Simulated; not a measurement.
# LiAl4O: from a guess to a relaxed structure, part 3 of 4

Where does this trial cell of LiAl4O go when cell and atoms are let free?

DFT PBE, scalar-relativistic, plane waves, PAW. Earlier steps stand in the parts before.

### Step 6. Relaxation on the finer mesh

The end of the coarse run is made exact in the group found at a tolerance of 0.06 Å and reduced to its primitive cell.

The input, input.yaml:

```yaml
crystal:
  lattice:
    - [3.0582017358, -3.6632191452, 0.0]
    - [3.0582017358, 3.6632191452, 0.0]
    - [0.0, 0.0, 4.6531205831]
  atoms:
    - { symbol: Li, position: [0.0, 0.0, 0.5] }
    - { symbol: Al, position: [0.7869043374, 0.7869043374, 0.0] }
    - { symbol: Al, position: [0.6762898943, 0.3237101057, 0.5] }
    - { symbol: Al, position: [0.2130956626, 0.2130956626, 0.0] }
    - { symbol: Al, position: [0.3237101057, 0.6762898943, 0.5] }
    - { symbol: O, position: [0.5, 0.5, 0.0] }
basis:
  ecutwfc: 420
kpoints:
  mp_grid: { grid: [8, 8, 8] }
hamiltonian:
  xc: pbe
scf:
  occupations: { method: gaussian, width: 0.1 }
output:
  forces: true
  stress: true
  eigenvalues: true
relax:
  adjacent_minimum: "off"
  f_tol: 0.01
  max_steps: 80
  cell: { stress_tol: 0.05 }
```

Run with:

```sh
$ dft run input.yaml --threads 1 --pin off --max-ram 2560MiB --backend cpu --events-out ev --progress --plain --runs-dir out
```

Log:

```text
Warning: RAYON_NUM_THREADS=1 ignored (pool sized by the plan → 1); use --threads N
Engine: dft, x86_64-unknown-linux-gnu
Pseudopotentials: kind: paw
Pseudopotential: Li, paw, valence charge 3, recommended cutoff 420 eV (normal), Li.paw
Pseudopotential: Al, paw, valence charge 3, recommended cutoff 420 eV (normal), Al.paw
Pseudopotential: O, paw, valence charge 6, recommended cutoff 420 eV (normal), O.paw
Functional definition: PBE
  parameter kappa = 0.804
  parameter beta = 0.06672455060314922
  exchange = pbe_x(kappa = kappa, mu = beta*pi^2/3)
  correlation = pbe_c(beta = beta)
Crystal: 6 atoms, lattice volume = 104.257 Å³
Basis set: ecut = 420 eV, 2029 PW (Γ), exchange–correlation on 64×64×64 points (8 copies of the dense FFT grid, shifted against one another)
Bands: 17, of which v1, the nominal top of the filled ones, is band 11 counted from 1 (10 counted from 0)
Symmetry: 8 space group operations
Space group: Cmmm (ITA 65), of the structure as read, at distance tolerance 4.7e-5 Å
k-points: 105 of 512
Non-local potential: Li, projectors of the file, l = 0: 3, l = 1: 2, l = 2: 1
Non-local potential: Al, projectors of the file, l = 0: 2, l = 1: 2, l = 2: 1
Non-local potential: O, projectors of the file, l = 0: 2, l = 1: 2, l = 2: 1
PAW form: soft (Blöchl's): semilocal exchange-correlation on the pseudo side does not see the compensation charge
PAW one-centre angular grid: Li, 110 points (default); XC on 64 Gauss nodes
PAW one-centre angular grid: Al, 110 points (default); XC on 64 Gauss nodes
PAW one-centre angular grid: O, 110 points (default); XC on 64 Gauss nodes
Initial density: superposition of atomic densities (neutral atoms: chi_scale 0, normalization atom), corrected by the library's trained network
Initial wavefunctions: pseudopotential atomic-orbital guess
Functional: x = pbe(κ = 0.804, μ = 0.2195149727645171), c = pbe(β = 0.06672455060314922)
SCF iter   1: F=—  HF=-2920.628083 eV  |F-HF|=—  |Δ(HF+E_count)|=         —  Δρ=4.05e-3  dr2=2.37e-2  ethr=1.77e-3  ⟨swp⟩=7.6  Hψ=12067  notcnv=0
preconditioner: auto → Kerker (q_TF=auto, 2.089 Å⁻¹)  [metal: Δε(μ)=0.039 eV  Ē_g=6.948 eV  σ=0.100 eV  W_gap=0.21  n_scr=18 (ndim 8)  ℏωp=15.0 eV  f_vac=0.000  D(μ)=1.84/eV (n_scr^D=8)]
SCF iter   2: F=—  HF=-2920.623700 eV  |F-HF|=—  |Δ(HF+E_count)|=   4.38e-3  Δρ=1.89e-3  dr2=5.42e-3  ethr=1.13e-4  ⟨swp⟩=2.5  Hψ=3538  notcnv=0  defer=4
SCF iter   3: F=—  HF=-2920.622932 eV  |F-HF|=—  |Δ(HF+E_count)|=   7.68e-4  Δρ=8.99e-4  dr2=1.79e-3  ethr=2.58e-5  ⟨swp⟩=2.0  Hψ=2556  notcnv=0  defer=4
SCF iter   4: F=—  HF=-2920.622549 eV  |F-HF|=—  |Δ(HF+E_count)|=   3.83e-4  Δρ=1.43e-4  dr2=2.49e-5  ethr=8.53e-6  ⟨swp⟩=2.5  Hψ=2378  notcnv=0  defer=4
SCF iter   5: F=—  HF=-2920.622562 eV  |F-HF|=—  |Δ(HF+E_count)|=   1.33e-5  Δρ=2.80e-5  dr2=9.67e-7  ethr=1.19e-7  ⟨swp⟩=2.5  Hψ=2678  notcnv=0  defer=4
SCF iter   6: F=-2920.622562 eV  HF=-2920.622562 eV  |F-HF|=2.54e-8  |Δ(HF+E_count)|=   6.71e-8  Δρ=6.99e-6  dr2=7.25e-8  ethr=4.76e-10  ⟨swp⟩=8.3  Hψ=9469  notcnv=0
SCF 1 converged in 6 iterations: F = -2920.622562 eV  dr2 = 7.25e-8
relax step   1: F+E_penalty+E_count = -2920.62256223 eV  Δ(F+E_penalty+E_count) = +0.000e0 eV  max|allowed force component| = 3.786e-2 eV/Å  Δτ_max = 0.0000 Å  P = +0.049 GPa  Ω = 104.257 Å³  (6 SCF iters, dr2 threshold 1.00e-7 eV, accepted)
Crystal: 6 atoms, lattice volume = 104.960 Å³
Basis set: ecut = 420 eV, 2045 PW (Γ), exchange–correlation on 64×64×64 points (8 copies of the dense FFT grid, shifted against one another)
Initial density: handed on by an earlier stage of this run
Initial wavefunctions: those handed on with the density
iter 1 solved again at ethr=7.17e-6 eV; its pass at ethr=3.10e-3 eV (dr2=1.51e-3 eV) is discarded
SCF iter   1: F=—  HF=-2920.631677 eV  |F-HF|=—  |Δ(HF+E_count)|=         —  Δρ=9.97e-4  dr2=1.57e-3  ethr=7.17e-6  ⟨swp⟩=1.3  Hψ=11884  notcnv=0
preconditioner: auto → Kerker (q_TF=auto, 2.087 Å⁻¹)  [metal: Δε(μ)=0.022 eV  Ē_g=6.894 eV  σ=0.100 eV  W_gap=0.12  n_scr=18 (ndim 8)  ℏωp=14.9 eV  f_vac=0.000  D(μ)=2.00/eV (n_scr^D=8)]
SCF iter   2: F=—  HF=-2920.631415 eV  |F-HF|=—  |Δ(HF+E_count)|=   2.63e-4  Δρ=6.15e-4  dr2=5.02e-4  ethr=7.17e-6  ⟨swp⟩=1.5  Hψ=2101  notcnv=0
SCF iter   3: F=—  HF=-2920.631354 eV  |F-HF|=—  |Δ(HF+E_count)|=   6.04e-5  Δρ=4.40e-4  dr2=2.45e-4  ethr=2.39e-6  ⟨swp⟩=2.5  Hψ=2833  notcnv=0
SCF iter   4: F=—  HF=-2920.631301 eV  |F-HF|=—  |Δ(HF+E_count)|=   5.35e-5  Δρ=5.71e-5  dr2=3.59e-6  ethr=1.17e-6  ⟨swp⟩=2.5  Hψ=2728  notcnv=0
SCF iter   5: F=-2920.631301 eV  HF=-2920.631301 eV  |F-HF|=6.92e-9  |Δ(HF+E_count)|=   4.69e-8  Δρ=8.19e-6  dr2=1.02e-7  ethr=2.86e-9  ⟨swp⟩=5.9  Hψ=8717  notcnv=0
SCF 2 converged in 5 iterations: F = -2920.631301 eV  dr2 = 1.02e-7
relax step   2: F+E_penalty+E_count = -2920.63130082 eV  Δ(F+E_penalty+E_count) = -8.739e-3 eV  max|allowed force component| = 1.069e-1 eV/Å  Δτ_max = 0.0100 Å  P = -0.167 GPa  Ω = 104.960 Å³  energy of the carried Pulay correction = -6.192e-4 eV  (5 SCF iters, dr2 threshold 6.00e-7 eV, accepted)
Crystal: 6 atoms, lattice volume = 105.545 Å³
Basis set: ecut = 420 eV, 2041 PW (Γ), exchange–correlation on 64×64×64 points (8 copies of the dense FFT grid, shifted against one another)
iter 1 solved again at ethr=3.45e-5 eV; its pass at ethr=3.10e-3 eV (dr2=7.25e-3 eV) is discarded
SCF iter   1: F=—  HF=-2920.638420 eV  |F-HF|=—  |Δ(HF+E_count)|=         —  Δρ=2.49e-3  dr2=7.76e-3  ethr=3.45e-5  ⟨swp⟩=1.4  Hψ=11801  notcnv=0
preconditioner: auto → Kerker (q_TF=auto, 2.085 Å⁻¹)  [metal: Δε(μ)=0.009 eV  Ē_g=6.908 eV  σ=0.100 eV  W_gap=0.05  n_scr=16 (ndim 8)  ℏωp=14.9 eV  f_vac=0.000  D(μ)=2.28/eV (n_scr^D=16)]
SCF iter   2: F=—  HF=-2920.636862 eV  |F-HF|=—  |Δ(HF+E_count)|=   1.56e-3  Δρ=1.11e-3  dr2=1.24e-3  ethr=3.45e-5  ⟨swp⟩=2.0  Hψ=2596  notcnv=0
SCF iter   3: F=—  HF=-2920.636623 eV  |F-HF|=—  |Δ(HF+E_count)|=   2.39e-4  Δρ=5.10e-4  dr2=4.49e-4  ethr=5.91e-6  ⟨swp⟩=2.2  Hψ=2685  notcnv=0
SCF iter   4: F=—  HF=-2920.636507 eV  |F-HF|=—  |Δ(HF+E_count)|=   1.15e-4  Δρ=6.20e-5  dr2=4.91e-6  ethr=2.14e-6  ⟨swp⟩=2.2  Hψ=2635  notcnv=0
SCF iter   5: F=-2920.636506 eV  HF=-2920.636506 eV  |F-HF|=1.44e-8  |Δ(HF+E_count)|=   8.15e-7  Δρ=1.18e-5  dr2=1.69e-7  ethr=2.86e-9  ⟨swp⟩=6.0  Hψ=9122  notcnv=0
SCF 3 converged in 5 iterations: F = -2920.636506 eV  dr2 = 1.69e-7
relax step   3: F+E_penalty+E_count = -2920.63650630 eV  Δ(F+E_penalty+E_count) = -5.205e-3 eV  max|allowed force component| = 4.605e-2 eV/Å  Δτ_max = 0.0053 Å  P = +0.182 GPa  Ω = 105.545 Å³  energy of the carried Pulay correction = -1.130e-3 eV  (5 SCF iters, dr2 threshold 6.00e-7 eV, accepted)
Crystal: 6 atoms, lattice volume = 106.041 Å³
iter 1 solved again at ethr=1.16e-6 eV; its pass at ethr=3.10e-3 eV (dr2=2.44e-4 eV) is discarded
SCF iter   1: F=—  HF=-2920.636183 eV  |F-HF|=—  |Δ(HF+E_count)|=         —  Δρ=3.28e-4  dr2=2.56e-4  ethr=1.16e-6  ⟨swp⟩=2.0  Hψ=11578  notcnv=0
preconditioner: auto → Kerker (q_TF=auto, 2.083 Å⁻¹)  [metal: Δε(μ)=0.013 eV  Ē_g=6.865 eV  σ=0.100 eV  W_gap=0.08  n_scr=16 (ndim 8)  ℏωp=14.9 eV  f_vac=0.000  D(μ)=2.22/eV (n_scr^D=16)]
SCF iter   2: F=—  HF=-2920.636131 eV  |F-HF|=—  |Δ(HF+E_count)|=   5.23e-5  Δρ=2.14e-4  dr2=9.50e-5  ethr=1.16e-6  ⟨swp⟩=1.0  Hψ=1787  notcnv=0
SCF iter   3: F=—  HF=-2920.636123 eV  |F-HF|=—  |Δ(HF+E_count)|=   7.96e-6  Δρ=1.97e-4  dr2=4.74e-5  ethr=4.52e-7  ⟨swp⟩=2.1  Hψ=2642  notcnv=0
SCF iter   4: F=—  HF=-2920.636113 eV  |F-HF|=—  |Δ(HF+E_count)|=   1.01e-5  Δρ=3.17e-5  dr2=1.29e-6  ethr=2.26e-7  ⟨swp⟩=2.6  Hψ=2740  notcnv=0
SCF iter   5: F=-2920.636113 eV  HF=-2920.636113 eV  |F-HF|=1.76e-8  |Δ(HF+E_count)|=   1.02e-7  Δρ=6.95e-6  dr2=4.72e-8  ethr=1.12e-9  ⟨swp⟩=5.2  Hψ=8095  notcnv=0
SCF 4 converged in 5 iterations: F = -2920.636113 eV  dr2 = 4.72e-8
relax step   4: F+E_penalty+E_count = -2920.63611263 eV  Δ(F+E_penalty+E_count) = +3.937e-4 eV  max|allowed force component| = 5.140e-2 eV/Å  Δτ_max = 0.0059 Å  P = -0.087 GPa  Ω = 106.041 Å³  energy of the carried Pulay correction = -1.562e-3 eV  (5 SCF iters, dr2 threshold 2.35e-7 eV, accepted)
Crystal: 6 atoms, lattice volume = 105.855 Å³
iter 1 solved again at ethr=4.41e-7 eV; its pass at ethr=3.10e-3 eV (dr2=9.27e-5 eV) is discarded
SCF iter   1: F=—  HF=-2920.636548 eV  |F-HF|=—  |Δ(HF+E_count)|=         —  Δρ=2.38e-4  dr2=9.83e-5  ethr=4.41e-7  ⟨swp⟩=2.5  Hψ=11233  notcnv=0
preconditioner: auto → Kerker (q_TF=auto, 2.084 Å⁻¹)  [metal: Δε(μ)=0.006 eV  Ē_g=6.868 eV  σ=0.100 eV  W_gap=0.03  n_scr=16 (ndim 8)  ℏωp=14.9 eV  f_vac=0.000  D(μ)=2.25/eV (n_scr^D=16)]
SCF iter   2: F=—  HF=-2920.636543 eV  |F-HF|=—  |Δ(HF+E_count)|=   4.75e-6  Δρ=1.28e-4  dr2=2.05e-5  ethr=4.41e-7  ⟨swp⟩=2.6  Hψ=2785  notcnv=0
SCF iter   3: F=—  HF=-2920.636538 eV  |F-HF|=—  |Δ(HF+E_count)|=   4.59e-6  Δρ=5.69e-5  dr2=7.86e-6  ethr=9.76e-8  ⟨swp⟩=2.2  Hψ=2711  notcnv=0
SCF iter   4: F=—  HF=-2920.636536 eV  |F-HF|=—  |Δ(HF+E_count)|=   2.25e-6  Δρ=1.07e-5  dr2=2.28e-7  ethr=3.74e-8  ⟨swp⟩=2.6  Hψ=2542  notcnv=0
SCF iter   5: F=-2920.636536 eV  HF=-2920.636536 eV  |F-HF|=4.27e-10  |Δ(HF+E_count)|=   2.69e-8  Δρ=1.94e-6  dr2=5.89e-9  ethr=7.86e-10  ⟨swp⟩=4.2  Hψ=5522  notcnv=0
SCF 5 converged in 5 iterations: F = -2920.636536 eV  dr2 = 5.89e-9
relax step   5: F+E_penalty+E_count = -2920.63653606 eV  Δ(F+E_penalty+E_count) = -4.234e-4 eV  max|allowed force component| = 4.427e-3 eV/Å  Δτ_max = 0.0039 Å  P = -0.002 GPa  Ω = 105.855 Å³  energy of the carried Pulay correction = -1.400e-3 eV  (5 SCF iters, dr2 threshold 1.65e-7 eV, accepted)
Initial wavefunctions: pseudopotential atomic-orbital guess (no wavefunctions were taken with the density)
iter 1 solved again at ethr=2.44e-7 eV; its pass at ethr=3.10e-3 eV (dr2=5.13e-5 eV) is discarded
SCF iter   1: F=—  HF=-2920.638907 eV  |F-HF|=—  |Δ(HF+E_count)|=         —  Δρ=1.44e-4  dr2=2.44e-6  ethr=2.44e-7  ⟨swp⟩=2.7  Hψ=16051  notcnv=0
preconditioner: auto → Kerker (q_TF=auto, 2.084 Å⁻¹)  [metal: Δε(μ)=0.006 eV  Ē_g=6.870 eV  σ=0.100 eV  W_gap=0.03  n_scr=16 (ndim 8)  ℏωp=14.9 eV  f_vac=0.000  D(μ)=2.24/eV (n_scr^D=16)]
SCF iter   2: F=—  HF=-2920.638954 eV  |F-HF|=—  |Δ(HF+E_count)|=   4.70e-5  Δρ=7.24e-5  dr2=7.65e-7  ethr=1.16e-8  ⟨swp⟩=2.0  Hψ=2786  notcnv=0
SCF iter   3: F=—  HF=-2920.638964 eV  |F-HF|=—  |Δ(HF+E_count)|=   9.39e-6  Δρ=2.78e-5  dr2=9.61e-8  ethr=3.65e-9  ⟨swp⟩=2.6  Hψ=2716  notcnv=0
SCF iter   4: F=—  HF=-2920.638965 eV  |F-HF|=—  |Δ(HF+E_count)|=   1.45e-6  Δρ=1.47e-6  dr2=9.26e-10  ethr=4.58e-10  ⟨swp⟩=2.0  Hψ=2627  notcnv=0
SCF iter   5: F=—  HF=-2920.638965 eV  |F-HF|=—  |Δ(HF+E_count)|=   1.40e-9  Δρ=2.76e-7  dr2=8.05e-11  ethr=4.41e-12  ⟨swp⟩=2.3  Hψ=2632  notcnv=0
SCF iter   6: F=-2920.638965 eV  HF=-2920.638965 eV  |F-HF|=2.27e-12  |Δ(HF+E_count)|=  2.23e-11  Δρ=7.61e-8  dr2=8.17e-12  ethr=1.00e-12  ⟨swp⟩=4.1  Hψ=5103  notcnv=0
SCF 6 converged in 6 iterations: F = -2920.638965 eV  dr2 = 8.17e-12
relax step   6: F+E_penalty+E_count = -2920.63896515 eV  Δ(F+E_penalty+E_count) = -2.429e-3 eV  max|allowed force component| = 4.275e-3 eV/Å  Δτ_max = 0.0000 Å  P = +0.032 GPa  Ω = 105.855 Å³  stress off target by 7.47e-2 GPa  SCF on the basis re-selected at this cell (its energy is not comparable with the rows above)  (6 SCF iters)
basis re-selected at this cell: Δ(F+E_penalty+E_count) = -2.429e-3 eV, ΔP = +0.035 GPa vs the last step (what re-selecting the basis moved, of the pressure what is left beyond the Pulay correction that the steps carried, after the strain that the cell walked since its last selection, with what the two solves' SCF thresholds leave and, on support functions, any second-order correction that the steps lacked; it is no measure of the basis error at this ecutwfc). This SCF's stress stands 7.47e-2 GPa from its target on what of the cell is left free (relax.cell.stress_tol is 5.00e-2 GPa) and its largest allowed force component is 4.28e-3 eV/Å (relax.f_tol is 1.00e-2 eV/Å): not within both, so this SCF does not close the relaxation
Crystal: 6 atoms, lattice volume = 106.007 Å³
iter 1 solved again at ethr=3.49e-7 eV; its pass at ethr=3.10e-3 eV (dr2=7.33e-5 eV) is discarded
SCF iter   1: F=—  HF=-2920.638899 eV  |F-HF|=—  |Δ(HF+E_count)|=         —  Δρ=2.02e-4  dr2=7.17e-5  ethr=3.49e-7  ⟨swp⟩=2.3  Hψ=11357  notcnv=0
preconditioner: auto → Kerker (q_TF=auto, 2.083 Å⁻¹)  [metal: Δε(μ)=0.015 eV  Ē_g=6.868 eV  σ=0.100 eV  W_gap=0.08  n_scr=16 (ndim 8)  ℏωp=14.9 eV  f_vac=0.000  D(μ)=2.26/eV (n_scr^D=16)]
SCF iter   2: F=—  HF=-2920.638901 eV  |F-HF|=—  |Δ(HF+E_count)|=   2.40e-6  Δρ=1.02e-4  dr2=1.42e-5  ethr=3.41e-7  ⟨swp⟩=2.2  Hψ=2645  notcnv=0
SCF iter   3: F=—  HF=-2920.638898 eV  |F-HF|=—  |Δ(HF+E_count)|=   2.52e-6  Δρ=4.65e-5  dr2=6.18e-6  ethr=6.76e-8  ⟨swp⟩=2.1  Hψ=2692  notcnv=0
SCF iter   4: F=—  HF=-2920.638895 eV  |F-HF|=—  |Δ(HF+E_count)|=   3.37e-6  Δρ=7.98e-6  dr2=7.77e-8  ethr=2.94e-8  ⟨swp⟩=2.5  Hψ=2405  notcnv=0
SCF iter   5: F=-2920.638895 eV  HF=-2920.638895 eV  |F-HF|=2.65e-10  |Δ(HF+E_count)|=   1.55e-9  Δρ=1.36e-6  dr2=2.62e-9  ethr=6.65e-11  ⟨swp⟩=4.1  Hψ=5613  notcnv=0
SCF 7 converged in 5 iterations: F = -2920.638895 eV  dr2 = 2.62e-9
relax step   7: F+E_penalty+E_count = -2920.63889504 eV  Δ(F+E_penalty+E_count) = +7.011e-5 eV  max|allowed force component| = 8.410e-4 eV/Å  Δτ_max = 0.0003 Å  P = +0.012 GPa  Ω = 106.007 Å³  energy of the carried Pulay correction = -1.405e-4 eV  (5 SCF iters, dr2 threshold 1.40e-8 eV, accepted)
iter 1 solved again at ethr=2.64e-7 eV; its pass at ethr=3.10e-3 eV (dr2=5.54e-5 eV) is discarded
SCF iter   1: F=—  HF=-2920.639023 eV  |F-HF|=—  |Δ(HF+E_count)|=         —  Δρ=1.95e-5  dr2=2.94e-8  ethr=2.64e-7  ⟨swp⟩=2.7  Hψ=16055  notcnv=0
eigensolver tolerance schedule: the retry pair's looser diagonalisation over-reported the residual by 1882.63 of it (diagonalisation noise at 0.19 of the residual, at the tolerance the schedule requests for it); recorded, not acted on — ethr = c·dr2/N_el stays at c = 1.0e-1
preconditioner: auto → Kerker (q_TF=auto, 2.083 Å⁻¹)  [metal: Δε(μ)=0.015 eV  Ē_g=6.866 eV  σ=0.100 eV  W_gap=0.08  n_scr=16 (ndim 8)  ℏωp=14.9 eV  f_vac=0.000  D(μ)=2.26/eV (n_scr^D=16)]
SCF iter   2: F=—  HF=-2920.639041 eV  |F-HF|=—  |Δ(HF+E_count)|=   1.73e-5  Δρ=1.00e-5  dr2=8.71e-9  ethr=1.40e-10  ⟨swp⟩=2.8  Hψ=3199  notcnv=0
SCF iter   3: F=—  HF=-2920.639041 eV  |F-HF|=—  |Δ(HF+E_count)|=   4.24e-7  Δρ=4.84e-6  dr2=1.70e-9  ethr=4.15e-11  ⟨swp⟩=2.4  Hψ=2653  notcnv=0
SCF iter   4: F=—  HF=-2920.639041 eV  |F-HF|=—  |Δ(HF+E_count)|=   1.07e-7  Δρ=2.01e-6  dr2=5.32e-10  ethr=8.09e-12  ⟨swp⟩=2.7  Hψ=2996  notcnv=0
SCF iter   5: F=-2920.639041 eV  HF=-2920.639041 eV  |F-HF|=8.42e-10  |Δ(HF+E_count)|=   2.05e-8  Δρ=4.14e-7  dr2=4.03e-11  ethr=1.00e-12  ⟨swp⟩=2.8  Hψ=6495  notcnv=0
SCF 8 converged in 5 iterations: F = -2920.639041 eV  dr2 = 4.03e-11
relax step   8: F+E_penalty+E_count = -2920.63904122 eV  Δ(F+E_penalty+E_count) = -1.462e-4 eV  max|allowed force component| = 8.307e-4 eV/Å  Δτ_max = 0.0000 Å  P = +0.013 GPa  Ω = 106.007 Å³  stress off target by 2.54e-2 GPa  SCF on the basis re-selected at this cell (its energy is not comparable with the rows above)  (5 SCF iters)
basis re-selected at this cell: Δ(F+E_penalty+E_count) = -1.462e-4 eV, ΔP = +0.001 GPa vs the last step (what re-selecting the basis moved, of the pressure what is left beyond the Pulay correction that the steps carried, after the strain that the cell walked since its last selection, with what the two solves' SCF thresholds leave and, on support functions, any second-order correction that the steps lacked; it is no measure of the basis error at this ecutwfc). This SCF's stress stands 2.54e-2 GPa from its target on what of the cell is left free (relax.cell.stress_tol is 5.00e-2 GPa) and its largest allowed force component is 8.31e-4 eV/Å (relax.f_tol is 1.00e-2 eV/Å): within both
SCF converged after 5 iterations
Free energy (F): -2920.639041 eV
Harris-Foulkes:  -2920.639041 eV  (|F-HF|=8.42e-10)
Internal energy: -2920.627741 eV  (E = F + TS)
E sigma→0 (E₀):  -2920.633391 eV
Entropy (-TS):   -0.011300 eV (-1.883 meV/atom)
Fermi energy:    5.250028 eV
--- Per-component energies (eV) ---
  E_band       = -92.546560
  E_kinetic    = 282.918673
  E_local      = -686.094912  (includes V_loc(G=0)·N_el)
  E_nonlocal   = 57.494041
  E_hartree    = 267.138533
  E_xc         = -239.145622
  E_vxc        = -218.049210  (∫ρ·V_xc dr)
  E_paw        = -2048.352104  (= ΣΔE_a)
  E_vpaw       = -63.094700  (= ΣTr[D̂ρ^β])
  E_aug_tail   = 0.002471  (compensation charges beyond the density's cutoff)
  E_ewald      = -554.588823
  E_smearing   = -0.011300  (= −TS)
  E_closure    = -0.000000  (closes the sum)
  Σ components = -2920.639041   (vs F -2920.639041, Δ=0.00e0)
--- Forces (eV/Å), atoms counted from 1 ---
  atom   1  Li     0.00000000     0.00000000     0.00000000
  atom   2  Al    -0.00021431     0.00000000     0.00000000
  atom   3  Al     0.00000000     0.00083065    -0.00000000
  atom   4  Al     0.00021431    -0.00000000    -0.00000000
  atom   5  Al     0.00000000    -0.00083065     0.00000000
  atom   6  O      0.00000000     0.00000000     0.00000000
  max |Σ_I F_I| component: 1.08e-19 eV/Å
--- Stress (GPa, compression-positive) ---
       -0.005195       0.000000      -0.000000
        0.000000       0.025367      -0.000000
       -0.000000      -0.000000       0.018467
  P = ⅓ Tr σ = 0.0129 GPa (0.129 kbar)
--- Band table (eV; the first three rows and the last of 105) ---
  k-point 0: bands = ["-40.3797", "-14.6584", "-2.5008", "-2.4362", "-0.6104", "0.1818", "1.5133", "3.6936", "3.8431", "4.3832", "4.6126", "5.8838", "7.7788", "8.1974", "8.3258", "9.3033", "9.3143"]
  k-point 1: bands = ["-40.3797", "-14.6560", "-2.5311", "-2.4251", "-0.6948", "0.2059", "1.6339", "3.7846", "3.8673", "4.2293", "4.6016", "6.2456", "7.5403", "7.9464", "8.1960", "8.4146", "9.2205"]
  k-point 2: bands = ["-40.3797", "-14.6501", "-2.6153", "-2.3981", "-0.8140", "0.2657", "1.7153", "3.9240", "4.0527", "4.3201", "4.5705", "6.7098", "7.1271", "7.2559", "7.3897", "8.2137", "8.7494"]
  k-point 104: bands = ["-40.3796", "-14.6224", "-2.5888", "-1.7323", "-0.4345", "0.1472", "0.3879", "2.0934", "3.2113", "3.5709", "4.4784", "4.8436", "6.4099", "10.2096", "11.0303", "11.0825", "11.4255"]
--- Relaxed structure (6 steps of the walk, 6 accepted, 2 SCFs on fresh bases) ---
  F+E_penalty+E_count = -2920.63904122 eV   max|allowed force component| = 8.307e-4 eV/Å   (the final SCF, on the basis selected at the relaxed cell)
  cell:  # Å, volume = 106.0066 Å³
    - [3.0007154879883133, -3.7018454150576527, 0.0]
    - [3.0007154879883133, 3.7018454150576527, 0.0]
    - [0.0, 0.0, 4.77155568328044]
  atoms:
    - { symbol: Li, position: [-2.2605555106009058e-20, -7.193385213614802e-20, 0.49999999999999994] }
    - { symbol: Al, position: [0.7892472952385295, 0.7892472952385295, 0.0] }
    - { symbol: Al, position: [0.6756436840148591, 0.3243563159851409, 0.49999999999999994] }
    - { symbol: Al, position: [0.21075270476147068, 0.21075270476147068, 0.0] }
    - { symbol: Al, position: [0.3243563159851409, 0.6756436840148591, 0.49999999999999994] }
    - { symbol: O, position: [0.5, 0.5, 0.0] }
```

Run time: 53 s. Hardware: 1 thread of Intel Xeon Platinum 8488C (Sapphire Rapids), shared host; peak memory 0.52 GiB.

Relaxation path:

```
step  E - E(step 1) (eV/cell)  largest force component (eV/Å)  pressure (GPa)  volume (Å³)
   1                   0.0000                          0.0379            0.05       104.26
   2                  -0.0087                          0.1069           -0.17       104.96
   3                  -0.0139                          0.0460            0.18       105.54
   4                  -0.0136                          0.0514           -0.09       106.04
   5                  -0.0140                          0.0044            0.00       105.86
   6                  -0.0164                          0.0043            0.03       105.86
   7                  -0.0163                          0.0008            0.01       106.01
   8                  -0.0165                          0.0008            0.01       106.01
```

Step 1 is the start. Steps 6, 8 each repeat the geometry before them on a plane-wave basis chosen anew, so the energy can jump there without any move.

Lengths and angles in the start's conventional setting:

|  | before | after | change |
| --- | --- | --- | --- |
| a (Å) | 6.116 | 6.001 | -1.9 % |
| b (Å) | 7.326 | 7.404 | +1.1 % |
| c (Å) | 4.653 | 4.772 | +2.5 % |
| volume (Å³/atom) | 17.38 | 17.67 | +1.7 % |
| shortest distance (Å) | 1.755 | 1.736 | -1.1 % |
| space group (0.01 Å) | Cmmm | Cmmm | same |

Forces and stress were held to the start's 8 operations: a distortion of lower symmetry was not tested.

[end of part 3 of 4]
